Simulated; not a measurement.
C3H5FSi, SMILES FC1([SiH3])C=C1: vertical energies of changing the electron count, run with the Python package of the program (0.2.0).

`ip_c3h5fsi.py`:
```python
# -*- coding: utf-8 -*-
import logging
import sys

import dft as az

logging.basicConfig(stream=sys.stdout, format="%(levelname)s %(message)s")
logger = logging.getLogger("run")
logger.setLevel(logging.INFO)

BASIS = "def2-SVP"
FUNCTIONAL = "B3LYP"


def total_energy(molecule, charge=0, unpaired=0):
    calc = (
        molecule.calculation()
        .basis(gaussian=BASIS)
        .functional(FUNCTIONAL)
    )
    if charge:
        calc = calc.charge(charge)
    if unpaired:
        calc = calc.spin("collinear", total=unpaired)
    return calc.run().report["free_energy_ev"]


def main():
    molecule = (
        az.Crystal.molecule()
        .atom("F", [-1.5175, -0.6735, -1.0637])
        .atom("C", [-0.5309, -0.0265, -0.3826])
        .atom("Si", [0.5902, -1.1229, 0.5669])
        .atom("C", [-0.7009, 1.312, 0.0976])
        .atom("C", [-0.0073, 1.1793, -0.9629])
        .atom("H", [-0.1077, -1.8743, 1.6251])
        .atom("H", [1.3343, -2.1001, -0.3033])
        .atom("H", [1.7248, -0.3276, 1.2666])
        .atom("H", [-1.2702, 1.937, 0.8463])
        .atom("H", [0.5683, 1.6453, -1.6871])
    )

    parent = total_energy(molecule, 0, 0)
    cation = total_energy(molecule, 1, 1)
    logger.info(f"E(N)   = {parent:.5f} eV")
    logger.info(f"E(N-1) = {cation:.5f} eV  (1 unpaired)")
    logger.info(f"vertical ionisation energy {cation - parent:.3f} eV")


if __name__ == "__main__":
    main()
```

What does it cost to change the electron count at this fixed geometry?

At this unrelaxed geometry removing an electron costs 10.01 eV.

The output:

```console
$ python ip_c3h5fsi.py
INFO E(N)   = -13777.25303 eV
INFO E(N-1) = -13767.24278 eV  (1 unpaired)
INFO vertical ionisation energy 10.010 eV
```

Total energies depend on the basis set; only differences at equal settings carry meaning. The geometry is a force-field or estimated start, not a minimum of this method, and the basis set is short of its limit. All parts are taken at fixed geometry, without zero-point energy. At an unrelaxed start these energies can be a whole eV from those at the minimum, and a small affinity can change sign. b3lyp holds the VWN-RPA fit, as in Gaussian; the form of ORCA and Turbomole is b3lyp5. It ran for 14 s on 1 thread of Arm Neoverse V1, on a shared host, peak memory 0.32 GiB.

(A comment or docstring line of the script was reworded after the run, the code is as it ran; lines on the test bed's own set-up are left out of the output.)
